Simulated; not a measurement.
# Ta2SiI2: one candidate of a structure search, part 3 of 3

Aim: relax a trial structure of Ta2SiI2 and see where it ends.

DFT PBE, scalar-relativistic, plane waves, PAW.

## (4) Final relaxation

The end of the coarse run is made exact in the group found at a tolerance of 0.06 Å and reduced to its primitive cell.

Contents of input.yaml:

```yaml
crystal:
  lattice:
    - [4.4551878452, 0.0, 0.0]
    - [-2.2275939226, 3.8583058526, 0.0]
    - [0.0, 0.0, 9.7266101082]
  atoms:
    - { symbol: Ta, position: [0.3333333333, 0.6666666667, 0.0] }
    - { symbol: Ta, position: [0.6666666667, 0.3333333333, 0.0] }
    - { symbol: Si, position: [0.0, 0.0, 0.5] }
    - { symbol: I, position: [0.0, 0.0, 0.2023717691] }
    - { symbol: I, position: [0.0, 0.0, 0.7976282309] }
basis:
  ecutwfc: 420
kpoints:
  mp_grid: { grid: [12, 12, 4] }
hamiltonian:
  xc: pbe
scf:
  occupations: { method: gaussian, width: 0.1 }
output:
  forces: true
  stress: true
  eigenvalues: true
relax:
  adjacent_minimum: "off"
  f_tol: 0.01
  max_steps: 80
  cell: { stress_tol: 0.05 }
```

The run is started by

```sh
$ dft run input.yaml --threads 1 --pin off --max-ram 2560MiB --backend cpu --events-out ev --progress --plain --runs-dir out
```

Output:

```text
Warning: RAYON_NUM_THREADS=1 ignored (pool sized by the plan → 1); use --threads N
Engine: dft, aarch64-unknown-linux-gnu
Pseudopotentials: kind: paw
Pseudopotential: Ta, paw, valence charge 13, recommended cutoff 420 eV (normal), Ta.paw
Pseudopotential: Si, paw, valence charge 4, recommended cutoff 420 eV (normal), Si.paw
Pseudopotential: I, paw, valence charge 17, recommended cutoff 420 eV (normal), I.paw
Functional definition: PBE
  parameter kappa = 0.804
  parameter beta = 0.06672455060314922
  exchange = pbe_x(kappa = kappa, mu = beta*pi^2/3)
  correlation = pbe_c(beta = beta)
Crystal: 5 atoms, lattice volume = 167.195 Å³
Basis set: ecut = 420 eV, 3291 PW (Γ), exchange–correlation on 60×60×144 points (8 copies of the dense FFT grid, shifted against one another)
Bands: 39, of which v1, the nominal top of the filled ones, is band 32 counted from 1 (31 counted from 0)
Symmetry: 24 space group operations
Space group: P6/mmm (ITA 191), of the structure as read, at distance tolerance 5.5e-5 Å
k-points: 57 of 576
Non-local potential: Ta, projectors of the file, l = 0: 3, l = 1: 2, l = 2: 2, l = 3: 1
Non-local potential: Si, projectors of the file, l = 0: 2, l = 1: 2, l = 2: 2
Non-local potential: I, projectors of the file, l = 0: 2, l = 1: 2, l = 2: 2, l = 3: 2
PAW form: soft (Blöchl's): semilocal exchange-correlation on the pseudo side does not see the compensation charge
PAW one-centre angular grid: Ta, 590 points (default); XC on 64 Gauss nodes
PAW one-centre angular grid: Si, 110 points (default); XC on 64 Gauss nodes
PAW one-centre angular grid: I, 590 points (default); XC on 64 Gauss nodes
Initial density: superposition of atomic densities (neutral atoms: chi_scale 0, normalization atom), corrected by the library's trained network
Initial wavefunctions: pseudopotential atomic-orbital guess
Functional: x = pbe(κ = 0.804, μ = 0.2195149727645171), c = pbe(β = 0.06672455060314922)
SCF iter   1: F=—  HF=-35519.282230 eV  |F-HF|=—  |Δ(HF+E_count)|=         —  Δρ=7.64e-3  dr2=2.80e-1  ethr=1.77e-3  ⟨swp⟩=7.5  Hψ=9770  notcnv=0
preconditioner: auto → LDOS  [metal: Δε(μ)=0.019 eV  Ē_g=6.441 eV  σ=0.100 eV  W_gap=0.11  n_scr=36 (ndim 8)  ℏωp=15.2 eV  f_vac=0.120  D(μ)=3.39/eV (n_scr^D=22)  β→1.0]
SCF iter   2: F=—  HF=-35519.262070 eV  |F-HF|=—  |Δ(HF+E_count)|=   2.02e-2  Δρ=2.81e-3  dr2=1.73e-2  ethr=4.38e-4  ⟨swp⟩=2.6  Hψ=3693  notcnv=0  defer=88
SCF iter   3: F=—  HF=-35519.259728 eV  |F-HF|=—  |Δ(HF+E_count)|=   2.34e-3  Δρ=1.04e-3  dr2=2.09e-3  ethr=2.71e-5  ⟨swp⟩=2.0  Hψ=3944  notcnv=0  defer=88
SCF iter   4: F=—  HF=-35519.259210 eV  |F-HF|=—  |Δ(HF+E_count)|=   5.19e-4  Δρ=2.70e-4  dr2=2.63e-4  ethr=3.26e-6  ⟨swp⟩=2.0  Hψ=3812  notcnv=0  defer=88
SCF iter   5: F=—  HF=-35519.259199 eV  |F-HF|=—  |Δ(HF+E_count)|=   1.05e-5  Δρ=9.40e-5  dr2=1.33e-5  ethr=4.10e-7  ⟨swp⟩=2.6  Hψ=3585  notcnv=0  defer=88
SCF iter   6: F=—  HF=-35519.259204 eV  |F-HF|=—  |Δ(HF+E_count)|=   4.61e-6  Δρ=2.49e-5  dr2=1.63e-6  ethr=2.08e-8  ⟨swp⟩=2.0  Hψ=2969  notcnv=0  defer=74
SCF iter   7: F=-35519.259205 eV  HF=-35519.259205 eV  |F-HF|=1.22e-8  |Δ(HF+E_count)|=   6.39e-7  Δρ=4.86e-6  dr2=9.65e-8  ethr=1.56e-10  ⟨swp⟩=10.4  Hψ=10326  notcnv=0
SCF 1 converged in 7 iterations: F = -35519.259205 eV  dr2 = 9.65e-8
relax step   1: F+E_penalty+E_count = -35519.25920457 eV  Δ(F+E_penalty+E_count) = +0.000e0 eV  max|allowed force component| = 4.717e-2 eV/Å  Δτ_max = 0.0000 Å  P = -0.078 GPa  Ω = 167.195 Å³  (7 SCF iters, dr2 threshold 1.00e-7 eV, accepted)
Crystal: 5 atoms, lattice volume = 166.751 Å³
Basis set: ecut = 420 eV, 3267 PW (Γ), exchange–correlation on 60×60×144 points (8 copies of the dense FFT grid, shifted against one another)
Initial density: handed on by an earlier stage of this run
Initial wavefunctions: those handed on with the density
iter 1 solved again at ethr=2.55e-6 eV; its pass at ethr=3.10e-3 eV (dr2=1.63e-3 eV) is discarded
SCF iter   1: F=—  HF=-35519.260397 eV  |F-HF|=—  |Δ(HF+E_count)|=         —  Δρ=4.99e-4  dr2=1.84e-3  ethr=2.55e-6  ⟨swp⟩=2.4  Hψ=11003  notcnv=0
preconditioner: auto → LDOS  [metal: Δε(μ)=0.019 eV  Ē_g=6.453 eV  σ=0.100 eV  W_gap=0.11  n_scr=36 (ndim 8)  ℏωp=15.2 eV  f_vac=0.113  D(μ)=3.64/eV (n_scr^D=24)  β→1.0]
SCF iter   2: F=—  HF=-35519.260189 eV  |F-HF|=—  |Δ(HF+E_count)|=   2.09e-4  Δρ=2.95e-4  dr2=1.61e-4  ethr=2.55e-6  ⟨swp⟩=2.6  Hψ=3663  notcnv=0
SCF iter   3: F=—  HF=-35519.260151 eV  |F-HF|=—  |Δ(HF+E_count)|=   3.75e-5  Δρ=7.82e-5  dr2=1.27e-5  ethr=2.52e-7  ⟨swp⟩=2.0  Hψ=3987  notcnv=0
SCF iter   4: F=—  HF=-35519.260141 eV  |F-HF|=—  |Δ(HF+E_count)|=   1.04e-5  Δρ=2.43e-5  dr2=3.23e-6  ethr=1.99e-8  ⟨swp⟩=2.0  Hψ=3925  notcnv=0
SCF iter   5: F=-35519.260141 eV  HF=-35519.260141 eV  |F-HF|=3.41e-8  |Δ(HF+E_count)|=   2.00e-7  Δρ=7.25e-6  dr2=1.21e-7  ethr=2.17e-10  ⟨swp⟩=5.9  Hψ=10569  notcnv=0
SCF 2 converged in 5 iterations: F = -35519.260141 eV  dr2 = 1.21e-7
relax step   2: F+E_penalty+E_count = -35519.26014070 eV  Δ(F+E_penalty+E_count) = -9.361e-4 eV  max|allowed force component| = 1.750e-2 eV/Å  Δτ_max = 0.0040 Å  P = +0.082 GPa  Ω = 166.751 Å³  energy of the carried Pulay correction = +6.052e-5 eV  (5 SCF iters, dr2 threshold 1.39e-7 eV, accepted)
Crystal: 5 atoms, lattice volume = 167.209 Å³
iter 1 solved again at ethr=1.93e-5 eV; its pass at ethr=3.10e-3 eV (dr2=1.23e-2 eV) is discarded
SCF iter   1: F=—  HF=-35519.261246 eV  |F-HF|=—  |Δ(HF+E_count)|=         —  Δρ=8.11e-4  dr2=1.25e-2  ethr=1.93e-5  ⟨swp⟩=1.3  Hψ=9068  notcnv=0
preconditioner: auto → LDOS  [metal: Δε(μ)=0.013 eV  Ē_g=6.455 eV  σ=0.100 eV  W_gap=0.07  n_scr=36 (ndim 8)  ℏωp=15.2 eV  f_vac=0.114  D(μ)=3.58/eV (n_scr^D=24)  β→1.0]
SCF iter   2: F=—  HF=-35519.260618 eV  |F-HF|=—  |Δ(HF+E_count)|=   6.28e-4  Δρ=5.85e-4  dr2=1.68e-3  ethr=1.93e-5  ⟨swp⟩=2.3  Hψ=3033  notcnv=0
SCF iter   3: F=—  HF=-35519.260345 eV  |F-HF|=—  |Δ(HF+E_count)|=   2.73e-4  Δρ=1.14e-4  dr2=4.48e-5  ethr=2.62e-6  ⟨swp⟩=2.0  Hψ=3837  notcnv=0
SCF iter   4: F=—  HF=-35519.260329 eV  |F-HF|=—  |Δ(HF+E_count)|=   1.55e-5  Δρ=2.88e-5  dr2=4.42e-6  ethr=7.00e-8  ⟨swp⟩=2.1  Hψ=3819  notcnv=0
SCF iter   5: F=—  HF=-35519.260332 eV  |F-HF|=—  |Δ(HF+E_count)|=   3.28e-6  Δρ=7.88e-6  dr2=9.84e-8  ethr=6.91e-9  ⟨swp⟩=1.5  Hψ=2284  notcnv=0
SCF iter   6: F=-35519.260333 eV  HF=-35519.260333 eV  |F-HF|=2.23e-9  |Δ(HF+E_count)|=   5.37e-8  Δρ=1.86e-6  dr2=1.32e-8  ethr=6.38e-11  ⟨swp⟩=7.6  Hψ=9497  notcnv=0
the search or the solves at the SCF's close seem to have found levels that the self-consistency loop had missed (the run counts 1). By its estimate they hold under 1e-12 electrons; where the run keeps them, the occupations were computed again with them
SCF 3 converged in 6 iterations: F = -35519.260333 eV  dr2 = 1.32e-8
relax step   3: F+E_penalty+E_count = -35519.26033252 eV  Δ(F+E_penalty+E_count) = -1.918e-4 eV  max|allowed force component| = 1.751e-3 eV/Å  Δτ_max = 0.0055 Å  P = +0.005 GPa  Ω = 167.209 Å³  energy of the carried Pulay correction = -1.805e-6 eV  (6 SCF iters, dr2 threshold 4.08e-8 eV, accepted)
Initial wavefunctions: pseudopotential atomic-orbital guess (no wavefunctions were taken with the density)
iter 1 solved again at ethr=3.62e-7 eV; its pass at ethr=3.10e-3 eV (dr2=2.31e-4 eV) is discarded
SCF iter   1: F=—  HF=-35519.258667 eV  |F-HF|=—  |Δ(HF+E_count)|=         —  Δρ=1.48e-4  dr2=1.58e-6  ethr=3.62e-7  ⟨swp⟩=3.5  Hψ=15667  notcnv=0
preconditioner: auto → LDOS  [metal: Δε(μ)=0.018 eV  Ē_g=6.450 eV  σ=0.100 eV  W_gap=0.10  n_scr=36 (ndim 8)  ℏωp=15.2 eV  f_vac=0.113  D(μ)=3.65/eV (n_scr^D=24)  β→1.0]
SCF iter   2: F=—  HF=-35519.260330 eV  |F-HF|=—  |Δ(HF+E_count)|=   1.66e-3  Δρ=7.48e-6  dr2=1.02e-6  ethr=2.47e-9  ⟨swp⟩=3.0  Hψ=4035  notcnv=0
SCF iter   3: F=—  HF=-35519.260329 eV  |F-HF|=—  |Δ(HF+E_count)|=   6.45e-7  Δρ=4.46e-6  dr2=5.30e-8  ethr=1.59e-9  ⟨swp⟩=2.0  Hψ=2466  notcnv=0
SCF iter   4: F=—  HF=-35519.260330 eV  |F-HF|=—  |Δ(HF+E_count)|=   7.93e-7  Δρ=2.16e-6  dr2=1.85e-8  ethr=8.28e-11  ⟨swp⟩=2.0  Hψ=3936  notcnv=0
SCF iter   5: F=—  HF=-35519.260330 eV  |F-HF|=—  |Δ(HF+E_count)|=   1.88e-9  Δρ=1.22e-6  dr2=5.05e-9  ethr=2.89e-11  ⟨swp⟩=2.0  Hψ=3936  notcnv=0
SCF iter   6: F=—  HF=-35519.260330 eV  |F-HF|=—  |Δ(HF+E_count)|=  5.75e-10  Δρ=2.88e-7  dr2=3.79e-10  ethr=7.89e-12  ⟨swp⟩=2.0  Hψ=3758  notcnv=0
SCF iter   7: F=-35519.260330 eV  HF=-35519.260330 eV  |F-HF|=7.28e-12  |Δ(HF+E_count)|=  3.64e-11  Δρ=6.39e-8  dr2=1.53e-11  ethr=1.00e-12  ⟨swp⟩=5.5  Hψ=9455  notcnv=0
SCF 4 converged in 7 iterations: F = -35519.260330 eV  dr2 = 1.53e-11
relax step   4: F+E_penalty+E_count = -35519.26032967 eV  Δ(F+E_penalty+E_count) = +2.849e-6 eV  max|allowed force component| = 1.806e-3 eV/Å  Δτ_max = 0.0000 Å  P = +0.005 GPa  Ω = 167.209 Å³  stress off target by 7.83e-3 GPa  SCF on the basis re-selected at this cell (its energy is not comparable with the rows above)  (7 SCF iters)
basis re-selected at this cell: Δ(F+E_penalty+E_count) = +2.849e-6 eV, ΔP = +0.000 GPa vs the last step (what re-selecting the basis moved, of the pressure what is left beyond the Pulay correction that the steps carried, after the strain that the cell walked since its last selection, with what the two solves' SCF thresholds leave and, on support functions, any second-order correction that the steps lacked; it is no measure of the basis error at this ecutwfc). This SCF's stress stands 7.83e-3 GPa from its target on what of the cell is left free (relax.cell.stress_tol is 5.00e-2 GPa) and its largest allowed force component is 1.81e-3 eV/Å (relax.f_tol is 1.00e-2 eV/Å): within both
SCF converged after 7 iterations
Free energy (F): -35519.260330 eV
Harris-Foulkes:  -35519.260330 eV  (|F-HF|=7.28e-12)
Internal energy: -35519.242089 eV  (E = F + TS)
E sigma→0 (E₀):  -35519.251209 eV
Entropy (-TS):   -0.018241 eV (-3.648 meV/atom)
Fermi energy:    7.937727 eV
--- Per-component energies (eV) ---
  E_band       = -1245.501405
  E_kinetic    = 1146.038135
  E_local      = -9995.213544  (includes V_loc(G=0)·N_el)
  E_nonlocal   = -122.817896
  E_hartree    = 4744.473546
  E_xc         = -743.053623
  E_vxc        = -704.991951  (∫ρ·V_xc dr)
  E_paw        = -26936.240750  (= ΣΔE_a)
  E_vpaw       = -1057.463718  (= ΣTr[D̂ρ^β])
  E_aug_tail   = 0.000213  (compensation charges beyond the density's cutoff)
  E_ewald      = -3612.428170
  E_smearing   = -0.018241  (= −TS)
  E_closure    = 0.000000  (closes the sum)
  Σ components = -35519.260330   (vs F -35519.260330, Δ=0.00e0)
--- Forces (eV/Å), atoms counted from 1 ---
  atom   1  Ta    -0.00000000     0.00000000     0.00000000
  atom   2  Ta    -0.00000000    -0.00000000    -0.00000000
  atom   3  Si     0.00000000    -0.00000000     0.00000000
  atom   4  I     -0.00000000     0.00000000    -0.00180629
  atom   5  I      0.00000000    -0.00000000     0.00180629
  max |Σ_I F_I| component: 5.55e-17 eV/Å
--- Stress (GPa, compression-positive) ---
        0.002989       0.000000       0.000000
        0.000000       0.002989       0.000000
        0.000000       0.000000       0.007827
  P = ⅓ Tr σ = 0.0046 GPa (0.046 kbar)
--- Band table (eV; the first three rows and the last of 57) ---
  k-point 0: bands = ["-59.6837", "-59.4155", "-38.8559", "-38.8550", "-38.8482", "-38.8482", "-38.8479", "-38.8479", "-38.8318", "-38.8318", "-38.8318", "-38.8318", "-26.7125", "-26.7125", "-26.6070", "-26.2383", "-25.4174", "-25.4174", "-6.7551", "-6.3551", "-0.0057", "2.5771", "3.2157", "3.8526", "3.8526", "4.3116", "4.3116", "6.6021", "6.6021", "6.8069", "7.7384", "8.4773", "8.4773", "8.7211", "8.7211", "9.7986", "9.8177", "9.8177", "9.8779"]
  k-point 1: bands = ["-59.6837", "-59.4155", "-38.8560", "-38.8550", "-38.8482", "-38.8482", "-38.8479", "-38.8479", "-38.8318", "-38.8318", "-38.8318", "-38.8318", "-26.7125", "-26.7125", "-26.6070", "-26.2383", "-25.4174", "-25.4174", "-6.7453", "-6.3683", "0.1786", "1.7352", "3.8604", "3.8604", "4.2242", "4.2993", "4.2993", "6.6019", "6.6019", "6.6997", "7.2689", "8.5894", "8.5894", "8.7213", "8.7213", "9.5894", "9.5894", "9.7992", "9.9699"]
  k-point 2: bands = ["-59.6837", "-59.4155", "-38.8559", "-38.8550", "-38.8482", "-38.8482", "-38.8479", "-38.8479", "-38.8318", "-38.8318", "-38.8318", "-38.8318", "-26.7125", "-26.7125", "-26.6070", "-26.2383", "-25.4174", "-25.4174", "-6.7348", "-6.3822", "0.5306", "1.0809", "3.8687", "3.8687", "4.2867", "4.2867", "5.2182", "6.0799", "6.6018", "6.6018", "7.0142", "8.7215", "8.7215", "8.7605", "8.7605", "9.3237", "9.3237", "9.7997", "10.0014"]
  k-point 56: bands = ["-59.5511", "-59.5511", "-38.8558", "-38.8548", "-38.8482", "-38.8482", "-38.8480", "-38.8480", "-38.8316", "-38.8316", "-38.8316", "-38.8316", "-26.8858", "-26.4234", "-26.4234", "-26.0753", "-26.0753", "-25.2176", "-6.3388", "-6.2159", "0.9317", "2.0421", "2.4722", "2.4722", "2.9040", "2.9040", "4.7586", "6.2798", "6.7582", "6.7582", "7.4933", "7.4933", "8.1184", "9.0533", "9.0533", "9.6674", "9.7276", "9.7276", "10.3555"]
--- Relaxed structure (3 steps of the walk, 3 accepted, 1 SCFs on fresh bases) ---
  F+E_penalty+E_count = -35519.26032967 eV   max|allowed force component| = 1.806e-3 eV/Å   (the final SCF, on the basis selected at the relaxed cell)
  cell:  # Å, volume = 167.2086 Å³
    - [4.447827970744254, -5.19171118345778e-35, -3.893783387593335e-34]
    - [-2.223913985372127, 3.851932014327513, 2.059295538146323e-34]
    - [-8.500946351249295e-34, -1.9835541486248353e-34, 9.759600906203017]
  atoms:
    - { symbol: Ta, position: [0.33333333333333326, 0.6666666666666666, -2.701960779802213e-35] }
    - { symbol: Ta, position: [0.6666666666666667, 0.33333333333333326, 2.701960779802212e-35] }
    - { symbol: Si, position: [3.2087051024110466e-35, -1.50789325573249e-35, 0.5] }
    - { symbol: I, position: [2.0165899367575553e-35, -6.499539895398673e-36, 0.20140281587685682] }
    - { symbol: I, position: [-5.299690364852672e-35, -2.3138362027619246e-35, 0.7985971841231431] }
```

Wall time 86 s (1 thread of Arm Neoverse V2, shared host); peak memory 0.58 GiB.

Step by step:

```
step  energy from step 1 (eV/cell)  largest force component (eV/Å)  pressure (GPa)  volume (Å³)
   1                        0.0000                          0.0472           -0.08       167.20
   2                       -0.0009                          0.0175            0.08       166.75
   3                       -0.0011                          0.0018            0.00       167.21
   4                       -0.0011                          0.0018            0.00       167.21
```

Step 1 is the start. Step 4 repeats the geometry before it on a plane-wave basis chosen anew for that cell, so its energy need not be comparable with the rows above.

|  | before | after | change |
| --- | --- | --- | --- |
| a (Å) | 4.455 | 4.448 | -0.2 % |
| b (Å) | 4.455 | 4.448 | -0.2 % |
| c (Å) | 9.727 | 9.760 | +0.3 % |
| volume (Å³/atom) | 33.44 | 33.44 | 0.0 % |
| shortest distance (Å) | 2.572 | 2.568 | -0.2 % |
| space group (0.01 Å) | P6/mmm | P6/mmm | same |

Forces and stress were held to the start's 24 operations: a distortion of lower symmetry was not tested.

## (5) Summary of results

This closing draws on all 3 parts. Changes of volume or cell count from the first structure of part 1.

| quantity | value |
| --- | --- |
| symmetry at the end (tolerance 0.05 Å) | space group P6/mmm (No. 191) |
| conventional cell | a = 4.448 Å, b = 4.448 Å, c = 9.760 Å, α = 90.00°, β = 90.00°, γ = 120.00° |
| volume | 33.44 Å³/atom |
| energy over the elements | +1.38 eV/atom |
| gap on the mesh | none (metal) |

What this shows: The space group P6/mmm (No. 191) is kept, and the volume per atom grows by 0.8 % from the first guess. The formation energy is positive, so the separate elements lie lower. No finished test with a distortion of lower symmetry is shown, so the end may be a saddle point. Spin-orbit coupling is left out for I, Ta.
